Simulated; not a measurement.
# AlIr: structure types compared, part 3 of 4

Which of 2 starting structures gives the lowest energy for AlIr? Each is relaxed alike.

DFT PBE, scalar-relativistic, plane waves, PAW. Earlier steps stand in the parts before.

**4. Full relaxation (candidate A)**

File input.yaml:

```yaml
crystal:
  lattice:
    - [1.4278870995, -4.8004061172, 0.0]
    - [1.4278870995, 4.8004061172, 0.0]
    - [0.0, 0.0, 4.1727517055]
  atoms:
    - { symbol: Al, position: [0.9135109489, 0.0864890511, 0.75] }
    - { symbol: Al, position: [0.0864890511, 0.9135109489, 0.25] }
    - { symbol: Ir, position: [0.650075352, 0.349924648, 0.75] }
    - { symbol: Ir, position: [0.349924648, 0.650075352, 0.25] }
basis:
  ecutwfc: 420
kpoints:
  mp_grid: { grid: [16, 16, 12] }
hamiltonian:
  xc: pbe
scf:
  occupations: { method: gaussian, width: 0.1 }
output:
  forces: true
  stress: true
  eigenvalues: true
relax:
  adjacent_minimum: "off"
  f_tol: 0.01
  max_steps: 80
  cell: { stress_tol: 0.05 }
```

Started as:

```
$ dft run input.yaml --threads 1 --pin off --max-ram 2560MiB --backend cpu --events-out ev --progress --plain --runs-dir out
```

Log, cut to the lines that bear on the results:

```text
Warning: RAYON_NUM_THREADS=1 ignored (pool sized by the plan → 1); use --threads N
[...]
Pseudopotentials: kind: paw
Pseudopotential: Al, paw, valence charge 3, recommended cutoff 420 eV (normal), Al.paw
Pseudopotential: Ir, paw, valence charge 17, recommended cutoff 420 eV (normal), Ir.paw
Functional definition: PBE
[...]
Crystal: 4 atoms, lattice volume = 57.204 Å³
[...]
  cell:  # Å, volume = 57.1767 Å³
    - [1.4235336228086592, -4.810574440824787, 0.0]
    - [1.4235336228086592, 4.810574440824787, 0.0]
    - [0.0, 0.0, 4.17468902016223]
  atoms:
    - { symbol: Al, position: [0.9138976843659103, 0.08610231563408965, 0.75] }
    - { symbol: Al, position: [0.08610231563408965, 0.9138976843659103, 0.25] }
    - { symbol: Ir, position: [0.6507440061495084, 0.3492559938504916, 0.75] }
    - { symbol: Ir, position: [0.3492559938504916, 0.6507440061495084, 0.25] }
```

Wall time 2.6 min (1 thread of Intel Xeon Platinum 8488C (Sapphire Rapids), shared host); peak memory 0.82 GiB.

Relaxation path:

| step | E - E(step 1) (eV/cell) | largest force component (eV/Å) | pressure (GPa) | volume (Å³) |
| --- | --- | --- | --- | --- |
| 1 | 0.0000 | 0.0145 | -0.02 | 57.20 |
| 2 | -0.0003 | 0.0163 | 0.22 | 57.13 |
| 3 | -0.0004 | 0.0061 | -0.10 | 57.21 |
| 4 | -0.0005 | 0.0042 | -0.03 | 57.18 |
| 5 | -0.0005 | 0.0012 | -0.01 | 57.18 |
| 6 | -0.0005 | 0.0012 | -0.01 | 57.18 |

Step 1 is the start. Step 6 repeats the geometry before it on a plane-wave basis chosen anew for that cell, so its energy need not be comparable with the rows above.

Lengths and angles in the start's conventional setting:

|  | before | after | change |
| --- | --- | --- | --- |
| a (Å) | 2.856 | 2.847 | -0.3 % |
| b (Å) | 9.601 | 9.621 | +0.2 % |
| c (Å) | 4.173 | 4.175 | 0.0 % |
| volume (Å³/atom) | 14.30 | 14.29 | 0.0 % |
| shortest distance (Å) | 2.529 | 2.532 | +0.1 % |
| space group (0.01 Å) | Cmcm | Cmcm | same |

Forces and stress were held to the start's 8 operations: a distortion of lower symmetry was not tested.

**5. Candidate B: nickel arsenide type (P6_3/mmc, No. 194)**

It takes space group P6_3/mmc (No. 194, hexagonal). The conventional cell has a = 3.468 Å, b = 3.468 Å, c = 4.955 Å, α = 90.00°, β = 90.00°, γ = 120.00°. Around Al (site symmetry -3m) lie 6 Ir at 2.35 Å and 2 Al at 2.48 Å. Around Ir (site symmetry -6m2) lie 6 Al at 2.35 Å.

```
CELL_PARAMETERS angstrom
3.46842 0.00000 0.00000
-1.73421 3.00374 0.00000
0.00000 0.00000 4.95489
ATOMIC_POSITIONS crystal
Al 0.00000 0.00000 0.00000
Al 0.00000 0.00000 0.50000
Ir 0.33333 0.66667 0.25000
Ir 0.66667 0.33333 0.75000
```

**6. Probe: one point at the start (candidate B)**

File input.yaml:

```yaml
crystal:
  lattice:
    - [3.4684243249, 0.0, 0.0]
    - [-1.7342121625, 3.0037435765, 0.0]
    - [0.0, 0.0, 4.9548923083]
  atoms:
    - { symbol: Al, position: [0.0, 0.0, 0.0] }
    - { symbol: Al, position: [0.0, 0.0, 0.5] }
    - { symbol: Ir, position: [0.3333333333, 0.6666666667, 0.25] }
    - { symbol: Ir, position: [0.6666666667, 0.3333333333, 0.75] }
basis:
  ecutwfc: 420
kpoints:
  mp_grid: { grid: [6, 6, 4] }
hamiltonian:
  xc: pbe
scf:
  occupations: { method: gaussian, width: 0.1 }
  lower_state_search: "off"
output:
  forces: true
  stress: true
  eigenvalues: true
```

Started as:

```
$ dft run input.yaml --threads 1 --pin off --max-ram 2560MiB --backend cpu --events-out ev --progress --plain --runs-dir out
```

Log, cut to the lines that bear on the results:

```text
Warning: RAYON_NUM_THREADS=1 ignored (pool sized by the plan → 1); use --threads N
[...]
Pseudopotentials: kind: paw
Pseudopotential: Al, paw, valence charge 3, recommended cutoff 420 eV (normal), Al.paw
Pseudopotential: Ir, paw, valence charge 17, recommended cutoff 420 eV (normal), Ir.paw
Functional definition: PBE
[...]
Crystal: 4 atoms, lattice volume = 51.621 Å³
[...]
  atom   1  Al     0.00000000     0.00000000     0.00000000
  atom   2  Al    -0.00000000    -0.00000000     0.00000000
  atom   3  Ir    -0.00000000     0.00000000    -0.00000000
  atom   4  Ir     0.00000000    -0.00000000     0.00000000
[...]
--- Stress (GPa, compression-positive) ---
       59.876870      -0.000000       0.000000
       -0.000000      59.876870       0.000000
        0.000000       0.000000      46.164322
  P = ⅓ Tr σ = 55.3060 GPa (553.060 kbar)
--- Band table (eV; the first three rows and the last of 21) ---
[... band rows left out ...]
[...]
```

Run time: 1.3 s. Hardware: 1 thread of Intel Xeon Platinum 8488C (Sapphire Rapids), shared host; peak memory 0.35 GiB.

The probe gives pressure 55.3 GPa, largest force 0.00 eV/Å, gap on this mesh none (metal). With stress or forces this large, a rough relaxation on a coarse mesh goes ahead of the careful one.

**7. Rough relaxation on the coarse mesh (candidate B)**

input.yaml, as its differences from that of step 6:

```diff
@@ -23 +23,6 @@
   eigenvalues: true
+relax:
+  adjacent_minimum: "off"
+  f_tol: 0.04
+  max_steps: 70
+  cell: { stress_tol: 0.4 }
```

Started as:

```
$ dft run input.yaml --threads 1 --pin off --max-ram 2560MiB --backend cpu --events-out ev --progress --plain --runs-dir out
```

Log:

```text
Warning: RAYON_NUM_THREADS=1 ignored (pool sized by the plan → 1); use --threads N
Engine: dft, x86_64-unknown-linux-gnu
Pseudopotentials: kind: paw
Pseudopotential: Al, paw, valence charge 3, recommended cutoff 420 eV (normal), Al.paw
Pseudopotential: Ir, paw, valence charge 17, recommended cutoff 420 eV (normal), Ir.paw
Functional definition: PBE
  parameter kappa = 0.804
  parameter beta = 0.06672455060314922
  exchange = pbe_x(kappa = kappa, mu = beta*pi^2/3)
  correlation = pbe_c(beta = beta)
Crystal: 4 atoms, lattice volume = 51.621 Å³
Basis set: ecut = 420 eV, 1019 PW (Γ), exchange–correlation on 48×48×72 points (8 copies of the dense FFT grid, shifted against one another)
Bands: 24, of which v1, the nominal top of the filled ones, is band 20 counted from 1 (19 counted from 0)
Symmetry: 24 space group operations
Space group: P63/mmc (ITA 194), of the structure as read, at distance tolerance 3.7e-5 Å
k-points: 21 of 144
Non-local potential: Al, projectors of the file, l = 0: 2, l = 1: 2, l = 2: 1
Non-local potential: Ir, projectors of the file, l = 0: 3, l = 1: 2, l = 2: 2, l = 3: 1
PAW form: soft (Blöchl's): semilocal exchange-correlation on the pseudo side does not see the compensation charge
PAW one-centre angular grid: Al, 110 points (default); XC on 64 Gauss nodes
PAW one-centre angular grid: Ir, 590 points (default); XC on 64 Gauss nodes
Initial density: superposition of atomic densities (neutral atoms: chi_scale 0, normalization atom), corrected by the library's trained network
Initial wavefunctions: pseudopotential atomic-orbital guess
Functional: x = pbe(κ = 0.804, μ = 0.2195149727645171), c = pbe(β = 0.06672455060314922)
SCF iter   1: F=—  HF=-24944.897321 eV  |F-HF|=—  |Δ(HF+E_count)|=         —  Δρ=5.85e-3  dr2=1.54e-2  ethr=1.77e-3  ⟨swp⟩=5.4  Hψ=2235  notcnv=0
preconditioner: auto → Resta (q_TF=auto, 2.615 Å⁻¹)  ε∞=12.9  [insulator: Δε(μ)=0.154 eV  Ē_g=7.333 eV  σ=0.100 eV  W_gap=0.72  n_scr=22 (ndim 8)  ℏωp=25.3 eV  f_vac=0.000  D(μ)=0.61/eV (n_scr^D=2)  ε∞_Penn≈12.9]
SCF iter   2: F=—  HF=-24944.894881 eV  |F-HF|=—  |Δ(HF+E_count)|=   2.44e-3  Δρ=3.12e-3  dr2=3.84e-3  ethr=3.86e-5  ⟨swp⟩=1.2  Hψ=687  notcnv=0
SCF iter   3: F=—  HF=-24944.893920 eV  |F-HF|=—  |Δ(HF+E_count)|=   9.61e-4  Δρ=4.09e-4  dr2=6.42e-5  ethr=9.59e-6  ⟨swp⟩=2.1  Hψ=717  notcnv=0
SCF iter   4: F=—  HF=-24944.893872 eV  |F-HF|=—  |Δ(HF+E_count)|=   4.79e-5  Δρ=6.87e-5  dr2=1.43e-6  ethr=1.60e-7  ⟨swp⟩=2.2  Hψ=732  notcnv=0
iter 5 did not close the SCF: its close was put off for the readings that it lacked (scf_convergence_deferred on its scf_iter line)
SCF iter   5: F=-24944.893872 eV  HF=-24944.893872 eV  |F-HF|=1.58e-9  |Δ(HF+E_count)|=   1.00e-7  Δρ=1.16e-5  dr2=7.16e-8  ethr=3.57e-9  ⟨swp⟩=2.1  Hψ=742  notcnv=0
SCF iter   6: F=-24944.893872 eV  HF=-24944.893872 eV  |F-HF|=1.38e-10  |Δ(HF+E_count)|=   7.47e-9  Δρ=2.65e-6  dr2=3.68e-9  ethr=1.79e-10  ⟨swp⟩=2.1  Hψ=1766  notcnv=0
SCF 1 converged in 6 iterations: F = -24944.893872 eV  dr2 = 3.68e-9
relax step   1: F+E_penalty+E_count = -24944.89387229 eV  Δ(F+E_penalty+E_count) = +0.000e0 eV  max|allowed force component| = 7.170e-17 eV/Å  Δτ_max = 0.0000 Å  P = +55.306 GPa  Ω = 51.621 Å³  (6 SCF iters, dr2 threshold 1.00e-7 eV, accepted)
Crystal: 4 atoms, lattice volume = 58.427 Å³
Basis set: ecut = 420 eV, 1133 PW (Γ), exchange–correlation on 48×48×72 points (8 copies of the dense FFT grid, shifted against one another)
Initial density: handed on by an earlier stage of this run
Initial wavefunctions: those handed on with the density
iter 1 solved again at ethr=6.34e-5 eV; its pass at ethr=3.10e-3 eV (dr2=2.54e-2 eV) is discarded
SCF iter   1: F=—  HF=-24946.418926 eV  |F-HF|=—  |Δ(HF+E_count)|=         —  Δρ=6.65e-3  dr2=2.60e-2  ethr=6.34e-5  ⟨swp⟩=1.1  Hψ=2640  notcnv=0
preconditioner: auto → Kerker (q_TF=auto, 2.561 Å⁻¹)  [metal: Δε(μ)=0.087 eV  Ē_g=6.441 eV  σ=0.100 eV  W_gap=0.46  n_scr=22 (ndim 8)  ℏωp=23.8 eV  f_vac=0.000  D(μ)=0.82/eV (n_scr^D=2)]
SCF iter   2: F=—  HF=-24946.408367 eV  |F-HF|=—  |Δ(HF+E_count)|=   1.06e-2  Δρ=4.29e-3  dr2=1.18e-2  ethr=6.34e-5  ⟨swp⟩=1.0  Hψ=504  notcnv=0
SCF iter   3: F=—  HF=-24946.403903 eV  |F-HF|=—  |Δ(HF+E_count)|=   4.46e-3  Δρ=1.03e-3  dr2=8.66e-4  ethr=2.94e-5  ⟨swp⟩=2.3  Hψ=679  notcnv=0
SCF iter   4: F=—  HF=-24946.403842 eV  |F-HF|=—  |Δ(HF+E_count)|=   6.02e-5  Δρ=2.20e-4  dr2=3.37e-5  ethr=2.16e-6  ⟨swp⟩=2.0  Hψ=716  notcnv=0
SCF iter   5: F=—  HF=-24946.403888 eV  |F-HF|=—  |Δ(HF+E_count)|=   4.54e-5  Δρ=7.31e-5  dr2=3.50e-6  ethr=8.44e-8  ⟨swp⟩=2.0  Hψ=744  notcnv=0
SCF iter   6: F=-24946.403887 eV  HF=-24946.403887 eV  |F-HF|=9.66e-8  |Δ(HF+E_count)|=   4.03e-7  Δρ=1.89e-5  dr2=2.34e-7  ethr=1.00e-9  ⟨swp⟩=5.3  Hψ=2051  notcnv=0
SCF 2 converged in 6 iterations: F = -24946.403887 eV  dr2 = 2.34e-7
relax step   2: F+E_penalty+E_count = -24946.40388723 eV  Δ(F+E_penalty+E_count) = -1.510e0 eV  max|allowed force component| = 4.973e-17 eV/Å  Δτ_max = 0.0000 Å  P = +17.279 GPa  Ω = 58.427 Å³  energy of the carried Pulay correction = -3.398e-3 eV  (6 SCF iters, dr2 threshold 4.00e-7 eV, accepted)
Crystal: 4 atoms, lattice volume = 62.073 Å³
Basis set: ecut = 420 eV, 1229 PW (Γ), exchange–correlation on 48×48×72 points (8 copies of the dense FFT grid, shifted against one another)
iter 1 solved again at ethr=1.24e-5 eV; its pass at ethr=3.10e-3 eV (dr2=4.96e-3 eV) is discarded
SCF iter   1: F=—  HF=-24946.666664 eV  |F-HF|=—  |Δ(HF+E_count)|=         —  Δρ=3.01e-3  dr2=5.11e-3  ethr=1.24e-5  ⟨swp⟩=2.1  Hψ=2778  notcnv=0
preconditioner: auto → Kerker (q_TF=auto, 2.536 Å⁻¹)  [metal: Δε(μ)=0.112 eV  Ē_g=6.040 eV  σ=0.100 eV  W_gap=0.47  n_scr=22 (ndim 8)  ℏωp=23.1 eV  f_vac=0.000  D(μ)=1.07/eV (n_scr^D=2)]
SCF iter   2: F=—  HF=-24946.664930 eV  |F-HF|=—  |Δ(HF+E_count)|=   1.73e-3  Δρ=1.91e-3  dr2=2.39e-3  ethr=1.24e-5  ⟨swp⟩=1.0  Hψ=504  notcnv=0
SCF iter   3: F=—  HF=-24946.664151 eV  |F-HF|=—  |Δ(HF+E_count)|=   7.80e-4  Δρ=4.46e-4  dr2=1.80e-4  ethr=5.98e-6  ⟨swp⟩=2.5  Hψ=702  notcnv=0
SCF iter   4: F=—  HF=-24946.664280 eV  |F-HF|=—  |Δ(HF+E_count)|=   1.29e-4  Δρ=9.93e-5  dr2=7.59e-6  ethr=4.50e-7  ⟨swp⟩=2.5  Hψ=756  notcnv=0
SCF iter   5: F=—  HF=-24946.664282 eV  |F-HF|=—  |Δ(HF+E_count)|=   2.12e-6  Δρ=2.87e-5  dr2=6.06e-7  ethr=1.90e-8  ⟨swp⟩=2.1  Hψ=648  notcnv=0
SCF iter   6: F=-24946.664282 eV  HF=-24946.664282 eV  |F-HF|=1.32e-9  |Δ(HF+E_count)|=   1.38e-8  Δρ=3.56e-6  dr2=5.66e-9  ethr=1.00e-9  ⟨swp⟩=4.7  Hψ=1799  notcnv=0
SCF 3 converged in 6 iterations: F = -24946.664282 eV  dr2 = 5.66e-9
relax step   3: F+E_penalty+E_count = -24946.66428245 eV  Δ(F+E_penalty+E_count) = -2.604e-1 eV  max|allowed force component| = 7.401e-17 eV/Å  Δτ_max = 0.0000 Å  P = +4.070 GPa  Ω = 62.073 Å³  energy of the carried Pulay correction = -5.074e-3 eV  (6 SCF iters, dr2 threshold 4.00e-7 eV, accepted)
Crystal: 4 atoms, lattice volume = 63.577 Å³
Basis set: ecut = 420 eV, 1253 PW (Γ), exchange–correlation on 48×48×72 points (8 copies of the dense FFT grid, shifted against one another)
iter 1 solved again at ethr=1.87e-6 eV; its pass at ethr=3.10e-3 eV (dr2=7.48e-4 eV) is discarded
SCF iter   1: F=—  HF=-24946.683052 eV  |F-HF|=—  |Δ(HF+E_count)|=         —  Δρ=1.16e-3  dr2=7.73e-4  ethr=1.87e-6  ⟨swp⟩=2.2  Hψ=2713  notcnv=0
preconditioner: auto → Kerker (q_TF=auto, 2.526 Å⁻¹)  [metal: Δε(μ)=0.094 eV  Ē_g=5.872 eV  σ=0.100 eV  W_gap=0.45  n_scr=22 (ndim 8)  ℏωp=22.8 eV  f_vac=0.000  D(μ)=1.17/eV (n_scr^D=2)]
SCF iter   2: F=—  HF=-24946.682803 eV  |F-HF|=—  |Δ(HF+E_count)|=   2.49e-4  Δρ=7.26e-4  dr2=3.50e-4  ethr=1.87e-6  ⟨swp⟩=1.0  Hψ=504  notcnv=0
SCF iter   3: F=—  HF=-24946.682868 eV  |F-HF|=—  |Δ(HF+E_count)|=   6.51e-5  Δρ=1.70e-4  dr2=2.84e-5  ethr=8.74e-7  ⟨swp⟩=2.4  Hψ=678  notcnv=0
SCF iter   4: F=—  HF=-24946.682866 eV  |F-HF|=—  |Δ(HF+E_count)|=   1.79e-6  Δρ=3.94e-5  dr2=1.19e-6  ethr=7.09e-8  ⟨swp⟩=2.5  Hψ=724  notcnv=0
iter 5 did not close the SCF: its close was put off for the readings that it lacked (scf_convergence_deferred on its scf_iter line)
SCF iter   5: F=-24946.682866 eV  HF=-24946.682866 eV  |F-HF|=9.22e-9  |Δ(HF+E_count)|=   3.33e-7  Δρ=1.07e-5  dr2=8.43e-8  ethr=2.98e-9  ⟨swp⟩=2.1  Hψ=673  notcnv=0
SCF iter   6: F=-24946.682866 eV  HF=-24946.682866 eV  |F-HF|=9.17e-10  |Δ(HF+E_count)|=   2.15e-9  Δρ=1.92e-6  dr2=1.98e-9  ethr=2.11e-10  ⟨swp⟩=2.0  Hψ=1612  notcnv=0
SCF 4 converged in 6 iterations: F = -24946.682866 eV  dr2 = 1.98e-9
relax step   4: F+E_penalty+E_count = -24946.68286634 eV  Δ(F+E_penalty+E_count) = -1.858e-2 eV  max|allowed force component| = 4.221e-17 eV/Å  Δτ_max = 0.0000 Å  P = -0.354 GPa  Ω = 63.577 Å³  energy of the carried Pulay correction = -5.734e-3 eV  (6 SCF iters, dr2 threshold 4.00e-7 eV, accepted)
Basis set: ecut = 420 eV, 1253 PW (Γ), exchange–correlation on 54×54×72 points (8 copies of the dense FFT grid, shifted against one another)
Initial wavefunctions: pseudopotential atomic-orbital guess (no wavefunctions were taken with the density)
iter 1 solved again at ethr=1.47e-7 eV; its pass at ethr=3.10e-3 eV (dr2=5.88e-5 eV) is discarded
SCF iter   1: F=—  HF=-24946.697698 eV  |F-HF|=—  |Δ(HF+E_count)|=         —  Δρ=9.33e-4  dr2=2.87e-5  ethr=1.47e-7  ⟨swp⟩=3.0  Hψ=3401  notcnv=0
preconditioner: auto → Kerker (q_TF=auto, 2.526 Å⁻¹)  [metal: Δε(μ)=0.094 eV  Ē_g=5.871 eV  σ=0.100 eV  W_gap=0.45  n_scr=22 (ndim 8)  ℏωp=22.8 eV  f_vac=0.000  D(μ)=1.17/eV (n_scr^D=2)]
SCF iter   2: F=—  HF=-24946.698671 eV  |F-HF|=—  |Δ(HF+E_count)|=   9.73e-4  Δρ=4.79e-4  dr2=7.87e-6  ethr=7.19e-8  ⟨swp⟩=1.0  Hψ=516  notcnv=0
SCF iter   3: F=—  HF=-24946.698996 eV  |F-HF|=—  |Δ(HF+E_count)|=   3.26e-4  Δρ=1.43e-5  dr2=4.57e-8  ethr=1.97e-8  ⟨swp⟩=2.2  Hψ=765  notcnv=0
SCF iter   4: F=—  HF=-24946.699001 eV  |F-HF|=—  |Δ(HF+E_count)|=   4.92e-6  Δρ=3.02e-6  dr2=3.15e-9  ethr=1.14e-10  ⟨swp⟩=2.2  Hψ=787  notcnv=0
iter 5 did not close the SCF: its close was put off for the readings that it lacked (scf_convergence_deferred on its scf_iter line)
SCF iter   5: F=-24946.699001 eV  HF=-24946.699001 eV  |F-HF|=1.46e-11  |Δ(HF+E_count)|=   4.88e-9  Δρ=4.68e-7  dr2=1.26e-10  ethr=7.88e-12  ⟨swp⟩=2.7  Hψ=825  notcnv=0
SCF iter   6: F=-24946.699001 eV  HF=-24946.699001 eV  |F-HF|=1.46e-11  |Δ(HF+E_count)|=  1.09e-11  Δρ=1.15e-7  dr2=1.11e-11  ethr=1.00e-12  ⟨swp⟩=2.0  Hψ=1347  notcnv=0
SCF 5 converged in 6 iterations: F = -24946.699001 eV  dr2 = 1.11e-11
relax step   5: F+E_penalty+E_count = -24946.69900120 eV  Δ(F+E_penalty+E_count) = -1.613e-2 eV  max|allowed force component| = 4.742e-17 eV/Å  Δτ_max = 0.0000 Å  P = +0.084 GPa  Ω = 63.577 Å³  stress off target by 2.13e-1 GPa  SCF on the basis re-selected at this cell (its energy is not comparable with the rows above)  (6 SCF iters)
basis re-selected at this cell: Δ(F+E_penalty+E_count) = -1.613e-2 eV, ΔP = +0.438 GPa vs the last step (what re-selecting the basis moved, of the pressure what is left beyond the Pulay correction that the steps carried, after the strain that the cell walked since its last selection, with what the two solves' SCF thresholds leave and, on support functions, any second-order correction that the steps lacked; it is no measure of the basis error at this ecutwfc). The dense FFT grid was sized anew with the basis: this SCF ran on 27×27×36 points, the steps before it on 24×24×36, so part of this shift can come from that change (see relax.cell in the input reference). This SCF's stress stands 2.13e-1 GPa from its target on what of the cell is left free (relax.cell.stress_tol is 4.00e-1 GPa) and its largest allowed force component is 4.74e-17 eV/Å (relax.f_tol is 4.00e-2 eV/Å): within both
SCF converged after 6 iterations
Free energy (F): -24946.699001 eV
Harris-Foulkes:  -24946.699001 eV  (|F-HF|=1.46e-11)
Internal energy: -24946.693172 eV  (E = F + TS)
E sigma→0 (E₀):  -24946.696087 eV
Entropy (-TS):   -0.005829 eV (-1.457 meV/atom)
Fermi energy:    14.482855 eV
--- Per-component energies (eV) ---
  E_band       = -446.459031
  E_kinetic    = 1300.275375
  E_local      = -3601.704080  (includes V_loc(G=0)·N_el)
  E_nonlocal   = 169.768579
  E_hartree    = 1409.155477
  E_xc         = -616.281592
  E_vxc        = -658.950149  (∫ρ·V_xc dr)
  E_paw        = -19383.772301  (= ΣΔE_a)
  E_vpaw       = -474.159696  (= ΣTr[D̂ρ^β])
  E_aug_tail   = 0.000125  (compensation charges beyond the density's cutoff)
  E_ewald      = -4224.134756
  E_smearing   = -0.005829  (= −TS)
  E_closure    = 0.000000  (closes the sum)
  Σ components = -24946.699001   (vs F -24946.699001, Δ=0.00e0)
--- Forces (eV/Å), atoms counted from 1 ---
  atom   1  Al    -0.00000000    -0.00000000     0.00000000
  atom   2  Al     0.00000000    -0.00000000     0.00000000
  atom   3  Ir     0.00000000    -0.00000000    -0.00000000
  atom   4  Ir    -0.00000000     0.00000000     0.00000000
  max |Σ_I F_I| component: 4.63e-18 eV/Å
--- Stress (GPa, compression-positive) ---
        0.213414      -0.000000      -0.000000
       -0.000000       0.213414      -0.000000
       -0.000000      -0.000000      -0.176304
  P = ⅓ Tr σ = 0.0835 GPa (0.835 kbar)
--- Band table (eV; the first three rows and the last of 21) ---
  k-point 0: bands = ["-76.9271", "-76.9246", "-33.9032", "-33.9032", "-33.8858", "-33.8858", "-33.8625", "-33.7987", "4.4151", "8.5818", "10.8637", "10.8637", "11.1725", "11.6923", "11.6923", "11.8459", "11.8459", "12.3925", "12.8748", "12.8748", "14.9660", "20.4843", "20.4843", "20.4848"]
  k-point 1: bands = ["-76.9267", "-76.9250", "-33.9007", "-33.9007", "-33.8883", "-33.8883", "-33.8532", "-33.8081", "4.8157", "7.5640", "10.7568", "10.7568", "11.3871", "11.3871", "11.3893", "12.1571", "12.1571", "12.2473", "13.1212", "13.1212", "16.5018", "20.2072", "20.2072", "20.4244"]
  k-point 2: bands = ["-76.9259", "-76.9259", "-33.8945", "-33.8945", "-33.8945", "-33.8945", "-33.8307", "-33.8307", "5.9562", "5.9562", "10.8851", "10.8851", "10.8851", "10.8851", "11.8446", "11.8446", "12.8880", "12.8880", "12.8880", "12.8880", "19.4300", "19.4300", "20.4900", "20.4900"]
  k-point 20: bands = ["-76.9257", "-76.9257", "-33.9088", "-33.9088", "-33.9040", "-33.9040", "-33.8234", "-33.8234", "8.2965", "8.2965", "9.6543", "9.6543", "11.5246", "11.5246", "11.9183", "11.9183", "12.8639", "12.8639", "13.8017", "13.8017", "14.6485", "14.6485", "15.8631", "15.8631"]
--- Relaxed structure (4 steps of the walk, 4 accepted, 1 SCFs on fresh bases) ---
  F+E_penalty+E_count = -24946.69900120 eV   max|allowed force component| = 4.742e-17 eV/Å   (the final SCF, on the basis selected at the relaxed cell)
  cell:  # Å, volume = 63.5769 Å³
    - [3.7888100875945545, 3.1534084366307634e-11, 7.989559975557819e-18]
    - [-1.8944050438245865, 3.2812057859558617, -3.994779987836495e-18]
    - [1.1413658065184627e-17, 3.8390101381629355e-33, 5.114028877746019]
  atoms:
    - { symbol: Al, position: [4.439179212159839e-34, 2.9554231615591965e-34, 5.18256792022459e-35] }
    - { symbol: Al, position: [0.0, 2.982138851183183e-34, 0.5000000000000001] }
    - { symbol: Ir, position: [0.3333333333333333, 0.6666666666666669, 0.25000000000000006] }
    - { symbol: Ir, position: [0.6666666666666667, 0.33333333333333337, 0.7500000000000001] }
```

Run time: 9.3 s. Hardware: 1 thread of Intel Xeon Platinum 8488C (Sapphire Rapids), shared host; peak memory 0.38 GiB.

The steps of the relaxation:

| step | energy from step 1 (eV/cell) | largest force component (eV/Å) | pressure (GPa) | volume (Å³) |
| --- | --- | --- | --- | --- |
| 1 | 0.0000 | 0.0000 | 55.31 | 51.62 |
| 2 | -1.5100 | 0.0000 | 17.28 | 58.43 |
| 3 | -1.7704 | 0.0000 | 4.07 | 62.07 |
| 4 | -1.7890 | 0.0000 | -0.35 | 63.58 |
| 5 | -1.8051 | 0.0000 | 0.08 | 63.58 |

Step 1 is the start. Step 5 repeats the geometry before it on a plane-wave basis chosen anew for that cell, so its energy need not be comparable with the rows above.

|  | before | after | change |
| --- | --- | --- | --- |
| a (Å) | 3.468 | 3.789 | +9.2 % |
| b (Å) | 3.468 | 3.789 | +9.2 % |
| c (Å) | 4.955 | 5.114 | +3.2 % |
| volume (Å³/atom) | 12.91 | 15.89 | +23.2 % |
| shortest distance (Å) | 2.355 | 2.534 | +7.6 % |
| space group (0.01 Å) | P6_3/mmc | P6_3/mmc | same |

Forces and stress were held to the start's 24 operations: a distortion of lower symmetry was not tested.

[end of part 3 of 4]
